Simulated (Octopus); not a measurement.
# BNH2Cl2 (SMILES NB(Cl)Cl): a chain of runs

We compute a series of 10 runs (PZ81 LDA, PBE) of BNH2Cl2. The setting varied is the box margin, grid spacing. 

The calculation is run with Octopus 16.4.

6 further runs of the same task are left out: 6 set aside as unsound or not needed.

## Step 1: The system as given

The species is BNH2Cl2 (6 atoms), meant as a singlet with charge 0. SMILES: `NB(Cl)Cl`. The shape is that of a PBE0-D4/def2-TZVP optimisation.

Bond lengths: N1–B2 1.384 Å, B2–Cl3 1.761 Å, B2–Cl4 1.761 Å, N1–H5 1.005 Å, N1–H6 1.005 Å. Angles: N1–B2–Cl3 120.3°, N1–B2–Cl4 120.3°, Cl3–B2–Cl4 119.5°, B2–N1–H5 122.3°, B2–N1–H6 122.3°, H5–N1–H6 115.3°.

## Step 2: Energy and forces at PZ81 LDA (scalar, in the pseudopotentials, pseudodojo_pbesol potentials, box margin 3.5 angstrom, extra states 0, grid spacing 0.17 angstrom, mix field default) (run 1)

Started as:

```
$ OMP_NUM_THREADS=1 octopus > gs.log
```

The program printed:

```text
Version                : 16.4
************************** Calculation Mode **************************
Input: [CalculationMode = gs]
Input: [SpinComponents = unpolarized]
******************************* Space ********************************
Octopus will run in 3 dimension(s).
Octopus will treat the system as periodic in 0 dimension(s).
Input: [AllElectronType = no]
Input: [PseudopotentialSet = pseudodojo_pbesol]
Reading Coordinates from Coordinates block
****************************** Species *******************************
  Species 'N'
    type             : pseudopotential
    file format      : UPF2
    valence charge   : 5.0
    atomic number    :   7
    form on file     : kleinman-bylander
    lmax             : 1
    llocal           : -1
    projectors per l : 2
    total projectors : 4
    application form : kleinman-bylander
    orbitals         :  4
    bound orbitals   :  4
  Species 'B'
    type             : pseudopotential
    file format      : UPF2
    valence charge   : 3.0
    atomic number    :   5
    form on file     : kleinman-bylander
    lmax             : 1
    llocal           : -1
    projectors per l : 2
    total projectors : 4
    application form : kleinman-bylander
    orbitals         :  4
    bound orbitals   :  4
  Species 'Cl'
    type             : pseudopotential
    file format      : UPF2
    valence charge   : 7.0
    atomic number    :  17
    form on file     : kleinman-bylander
    lmax             : 2
    llocal           : -1
    projectors per l : 2
    total projectors : 6
    application form : kleinman-bylander
    orbitals         :  4
    bound orbitals   :  4
  Species 'H'
    type             : pseudopotential
    file format      : UPF2
    valence charge   : 1.0
    atomic number    :   1
    form on file     : kleinman-bylander
    lmax             : 1
    llocal           : -1
    projectors per l : 2
    total projectors : 4
    application form : kleinman-bylander
    orbitals         :  1
    bound orbitals   :  1
***************************** Symmetries *****************************
Symmetry elements : (sigma)
Symmetry group    : Cs
Input: [CurvMethod = curv_affine]
Input: [DerivativesStencil = stencil_star]
Input: [SmearingFunction = semiconducting]
Input: [SymmetrizeDensity = no]
******************************* States *******************************
Total electronic charge  =       24.000
Number of states         =       12
States block-size        =        4
************************** Parallelization ***************************
Info: Octopus will run in *serial*
******************************** Grid ********************************
Simulation Box:
  Type = minimum
  Radius  [A] =   3.500
Main mesh:
  Spacing [A] = ( 0.170, 0.170, 0.170)    volume/point [A^3] =      0.00491
  # inner mesh =      84903
  # total mesh =     122523
  Grid Cutoff [eV] =  1301.142306    Grid Cutoff [Ry] =    95.632204
Input: [StatesPack = yes]
** Warning:
**   The XCFunctional that you selected does not match the one used
**   to generate the pseudopotentials.
Input: [StatesOrthogonalization = cholesky_serial]
**************************** Theory Level ****************************
Input: [TheoryLevel = kohn_sham]
Exchange-correlation:
  Exchange
    Slater exchange (LDA)
  Correlation
    Perdew & Zunger (Modified) (LDA)
****************************** Hartree *******************************
Input: [DressedOrbitals = no]
The chosen Poisson solver is 'interpolating scaling functions'
Input: [FilterPotentials = filter_TS]
Info: Pseudopotential for N
  Radii for localized parts:
    local part     =  1.2 A
    non-local part =  1.1 A
    orbitals       =  4.2 A
Info: Pseudopotential for B
  Radii for localized parts:
    local part     =  1.1 A
    non-local part =  1.0 A
    orbitals       =  5.7 A
Info: Pseudopotential for Cl
  Radii for localized parts:
    local part     =  1.2 A
    non-local part =  1.3 A
    orbitals       =  4.2 A
Info: Pseudopotential for H
  Radii for localized parts:
    local part     =  1.0 A
    non-local part =  0.8 A
    orbitals       =  4.6 A
Input: [RelativisticCorrection = non_relativistic]
Input: [DFTULevel = dft_u_none]
Input: [MagneticConstrain = 0]
****************** Approximate memory requirements *******************
Mesh
  global  :       0.9 MiB
  local   :       3.7 MiB
  total   :       4.7 MiB
States
  real    :      11.2 MiB (par_kpoints + par_states + par_domains)
  complex :      22.4 MiB (par_kpoints + par_states + par_domains)
Info: Generating external potential
      done.
Input: [InteractionTiming = timing_exact]
Info: Octopus initialization completed.
Info: Starting calculation mode.
Info: Allocating ground state wave-functions
      Block       1 contains       4 states:       1 -       4
      Block       2 contains       4 states:       5 -       8
      Block       3 contains       4 states:       9 -      12
Info: Ground-state allocation done.
**************************** Eigensolver *****************************
Input: [Eigensolver = cg]
Input: [Preconditioner = pre_filter]
Input: [PreconditionerFilterFactor = 0.5000]
Input: [SubspaceDiagonalization = standard]
Input: [MixField = potential] (what to mix during SCF cycles)
Input: [MixingScheme = broyden]
Info: Mixing uses    4 steps and restarts after   20 steps.
Input: [LCAOStart = lcao_states]
Input: [LCAOScaleFactor = 1.000]
Input: [LCAOMaximumOrbitalRadius = 10.58 A]
Info: Double-precision storage for     6 extra orbitals will be allocated.
Info: Unnormalized total charge =     23.994656
Info: Renormalized total charge =     24.000000
Info: Setting up Hamiltonian.
Info: Performing initial LCAO calculation with     18 orbitals.
Info: Getting Hamiltonian matrix elements.
Eigenvalues [eV]
 #st  Spin   Eigenvalue      Occupation
   1   --   -26.251489       2.000000
   2   --   -22.683390       2.000000
   3   --   -22.018635       2.000000
   4   --   -16.807808       2.000000
   5   --   -16.328192       2.000000
   6   --   -12.611900       2.000000
   7   --   -12.024913       2.000000
   8   --   -11.253839       2.000000
   9   --    -9.717050       2.000000
  10   --    -9.529410       2.000000
  11   --    -9.091024       2.000000
  12   --    -8.774623       2.000000
Info: Ground-state restart information will be written to 'restart/gs'.
Info: SCF using real wavefunctions.
Info: Starting SCF iteration.
*********************** SCF CYCLE ITER #    1 ************************
 etot  = -1.38854729E+03 abs_ev   =  9.57E+00 rel_ev   =  2.63E-02
 ediff =        5.10E+01 abs_dens =  3.13E+00 rel_dens =  1.31E-01
Converged eigenvectors: 0
#  State  Eigenvalue [eV]  Occupation    Error
      1      -27.052537    2.000000   ( 7.0E-02)
      2      -22.921504    2.000000   ( 4.6E-02)
      3      -22.197581    2.000000   ( 2.9E-02)
      4      -17.593887    2.000000   ( 8.6E-02)
      5      -17.278490    2.000000   ( 1.2E-01)
      6      -13.106882    2.000000   ( 5.8E-02)
      7      -12.426242    2.000000   ( 5.8E-02)
      8      -11.677670    2.000000   ( 5.7E-02)
      9       -9.870927    2.000000   ( 3.6E-02)
     10       -9.700538    2.000000   ( 3.9E-02)
     11       -9.189970    2.000000   ( 2.8E-02)
     12       -8.859379    2.000000   ( 2.8E-02)
                                                                     ^
*********************** SCF CYCLE ITER #    2 ************************
 etot  = -1.33990670E+03 abs_ev   =  3.08E+01 rel_ev   =  9.25E-02
 ediff =        1.79E+00 abs_dens =  9.18E-01 rel_dens =  3.83E-02
Converged eigenvectors: 0
#  State  Eigenvalue [eV]  Occupation    Error
      1      -24.129462    2.000000   ( 2.4E-02)
      2      -22.194080    2.000000   ( 9.0E-03)
      3      -21.610526    2.000000   ( 5.7E-03)
      4      -15.041789    2.000000   ( 2.0E-02)
      5      -14.795130    2.000000   ( 2.3E-02)
      6      -12.443989    2.000000   ( 1.0E-02)
      7      -11.039030    2.000000   ( 1.0E-02)
      8      -10.545089    2.000000   ( 4.0E-02)
      9       -9.109431    2.000000   ( 7.6E-03)
     10       -8.749268    2.000000   ( 4.4E-03)
     11       -8.445108    2.000000   ( 2.4E-02)
     12       -8.369128    2.000000   ( 5.0E-03)
                                                                     ^
[eigenvalue tables of the cycles between left out]
*********************** SCF CYCLE ITER #    3 ************************
 etot  = -1.28508153E+03 abs_ev   =  2.59E+01 rel_ev   =  8.43E-02
 ediff =        2.01E+00 abs_dens =  7.64E-01 rel_dens =  3.18E-02
*********************** SCF CYCLE ITER #    4 ************************
 etot  = -1.29140390E+03 abs_ev   =  2.44E+00 rel_ev   =  7.89E-03
 ediff =        2.32E-01 abs_dens =  1.66E-01 rel_dens =  6.92E-03
*********************** SCF CYCLE ITER #    5 ************************
 etot  = -1.28793878E+03 abs_ev   =  3.41E+00 rel_ev   =  1.11E-02
 ediff =        1.27E-01 abs_dens =  1.22E-01 rel_dens =  5.08E-03
*********************** SCF CYCLE ITER #    6 ************************
 etot  = -1.28601318E+03 abs_ev   =  7.12E-01 rel_ev   =  2.33E-03
 ediff =        7.08E-02 abs_dens =  3.91E-02 rel_dens =  1.63E-03
*********************** SCF CYCLE ITER #    7 ************************
 etot  = -1.28657276E+03 abs_ev   =  4.56E-01 rel_ev   =  1.49E-03
 ediff =        2.06E-02 abs_dens =  4.07E-02 rel_dens =  1.70E-03
*********************** SCF CYCLE ITER #    8 ************************
 etot  = -1.28599716E+03 abs_ev   =  4.41E-01 rel_ev   =  1.45E-03
 ediff =        2.12E-02 abs_dens =  9.98E-03 rel_dens =  4.16E-04
*********************** SCF CYCLE ITER #    9 ************************
 etot  = -1.28616023E+03 abs_ev   =  3.18E-02 rel_ev   =  1.04E-04
 ediff =        5.99E-03 abs_dens =  1.21E-02 rel_dens =  5.03E-04
*********************** SCF CYCLE ITER #   10 ************************
 etot  = -1.28623652E+03 abs_ev   =  9.32E-02 rel_ev   =  3.05E-04
 ediff =        2.80E-03 abs_dens =  7.01E-03 rel_dens =  2.92E-04
*********************** SCF CYCLE ITER #   11 ************************
 etot  = -1.28622968E+03 abs_ev   =  1.74E-03 rel_ev   =  5.69E-06
 ediff =        2.51E-04 abs_dens =  5.48E-04 rel_dens =  2.28E-05
*********************** SCF CYCLE ITER #   12 ************************
 etot  = -1.28623193E+03 abs_ev   =  9.64E-04 rel_ev   =  3.15E-06
 ediff =        8.27E-05 abs_dens =  7.40E-04 rel_dens =  3.09E-05
*********************** SCF CYCLE ITER #   13 ************************
 etot  = -1.28622953E+03 abs_ev   =  4.22E-04 rel_ev   =  1.38E-06
 ediff =        8.82E-05 abs_dens =  8.88E-05 rel_dens =  3.70E-06
*********************** SCF CYCLE ITER #   14 ************************
 etot  = -1.28622865E+03 abs_ev   =  5.68E-04 rel_ev   =  1.86E-06
 ediff =        3.23E-05 abs_dens =  1.54E-04 rel_dens =  6.43E-06
*********************** SCF CYCLE ITER #   15 ************************
 etot  = -1.28622922E+03 abs_ev   =  1.35E-04 rel_ev   =  4.43E-07
 ediff =        2.10E-05 abs_dens =  6.96E-05 rel_dens =  2.90E-06
*********************** SCF CYCLE ITER #   16 ************************
 etot  = -1.28622917E+03 abs_ev   =  1.25E-04 rel_ev   =  4.08E-07
 ediff =        1.93E-06 abs_dens =  1.46E-05 rel_dens =  6.09E-07
Converged eigenvectors: 0
#  State  Eigenvalue [eV]  Occupation    Error
      1      -22.568054    2.000000   ( 1.3E-06)
      2      -21.056956    2.000000   ( 2.3E-07)
      3      -20.571423    2.000000   ( 8.0E-07)
      4      -13.504424    2.000000   ( 7.2E-07)
      5      -13.418115    2.000000   ( 3.0E-07)
      6      -11.316634    2.000000   ( 2.7E-07)
      7      -10.005665    2.000000   ( 1.5E-06)
      8       -9.496380    2.000000   ( 5.0E-07)
      9       -8.156926    2.000000   ( 3.8E-07)
     10       -7.885603    2.000000   ( 6.5E-07)
     11       -7.470831    2.000000   ( 1.3E-06)
     12       -7.302617    2.000000   ( 2.3E-07)
                                                                     ^
*********************** SCF CYCLE ITER #   17 ************************
 etot  = -1.28622906E+03 abs_ev   =  1.08E-04 rel_ev   =  3.52E-07
 ediff =        4.13E-06 abs_dens =  5.09E-06 rel_dens =  2.12E-07
Converged eigenvectors: 0
#  State  Eigenvalue [eV]  Occupation    Error
      1      -22.568051    2.000000   ( 1.5E-07)
      2      -21.056951    2.000000   ( 9.0E-08)
      3      -20.571417    2.000000   ( 3.4E-07)
      4      -13.504420    2.000000   ( 7.8E-08)
      5      -13.418111    2.000000   ( 7.0E-08)
      6      -11.316629    2.000000   ( 1.5E-07)
      7      -10.005660    2.000000   ( 1.7E-07)
      8       -9.496377    2.000000   ( 1.4E-07)
      9       -8.156920    2.000000   ( 2.7E-07)
     10       -7.885597    2.000000   ( 4.3E-07)
     11       -7.470825    2.000000   ( 8.4E-08)
     12       -7.302616    2.000000   ( 1.1E-07)
                                                                     ^
Info: SCF converged in   17 iterations
** Warning:
**   Some of the states are not fully converged!
Info: Number of matrix-vector products:       2766
Octopus emitted 2 warnings.
```

It took 18 s on 1 thread of Arm Neoverse V1, shared host; peak memory 0.1 GiB.

(Continued in part 2 of 4.)
